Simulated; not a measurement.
# CsTi2: one candidate structure

Where does CsTi2 go from the start given, fluorite type (Fm-3m, No. 225)?

Program: an electronic-structure code. Level of theory: DFT r2SCAN, scalar-relativistic, plane waves, PAW. These are calculated values, not measurements.

1 further run of the same task is left out (it didn't finish).

Symmetry: Fm-3m, No. 225, cubic system. Conventional cell: a = 6.633 Å, b = 6.633 Å, c = 6.633 Å, α = 90.00°, β = 90.00°, γ = 90.00°. Cs (site symmetry m-3m) has 8 Ti at 2.87 Å as nearest neighbours. Ti (site symmetry -43m) is surrounded by 4 Cs at 2.87 Å.

Structure file:

```xyz
3
Lattice="0.0000 3.3163 3.3163 3.3163 0.0000 3.3163 3.3163 3.3163 0.0000" Properties=species:S:1:pos:R:3 pbc="T T T"
Cs    0.0000    0.0000    0.0000
Ti    1.6582    1.6582    1.6582
Ti    4.9745    4.9745    4.9745
```

The structure above is the start of the run; the results belong to its end.

Formation energies count from the elements, computed with the same settings in runs not shown here.

| quantity | value |
| --- | --- |
| cell (conventional) | a = 6.586 Å, b = 6.586 Å, c = 6.586 Å, α = 90.00°, β = 90.00°, γ = 90.00° |
| space group | Fm-3m (No. 225) |
| volume | 23.81 Å³/atom |
| gap on the mesh | none (metal) |
| formation energy from the elements | +2.257 eV/atom |

The space group stayed Fm-3m, and from the first guess the volume went from 24.32 to 23.81 Å³/atom. The formation energy of +2.26 eV/atom is positive, so the elements lie lower than this structure; another structure of the compound can lie lower.

**Question.** Which input and command would start the relaxation behind these results?

A: The one used for the relaxation. It is one of several that fit.

Input file input.yaml:

```yaml
crystal:
  lattice:
    - [0.0, 3.3163458531, 3.3163458531]
    - [3.3163458531, 0.0, 3.3163458531]
    - [3.3163458531, 3.3163458531, 0.0]
  atoms:
    - { symbol: Cs, position: [0.0, 0.0, 0.0] }
    - { symbol: Ti, position: [0.25, 0.25, 0.25] }
    - { symbol: Ti, position: [0.75, 0.75, 0.75] }
basis:
  ecutwfc: 500
kpoints:
  mp_grid: { grid: [12, 12, 12] }
hamiltonian:
  xc: r2scan
scf:
  occupations: { method: gaussian, width: 0.1 }
output:
  forces: true
  stress: true
  eigenvalues: true
relax:
  adjacent_minimum: "off"
  f_tol: 0.01
  max_steps: 80
  cell: { stress_tol: 0.05 }
```

Launch:

```sh
> dft run input.yaml --threads 1 --pin off --max-ram 2560MiB --backend cpu --events-out ev --progress --plain --runs-dir out
```
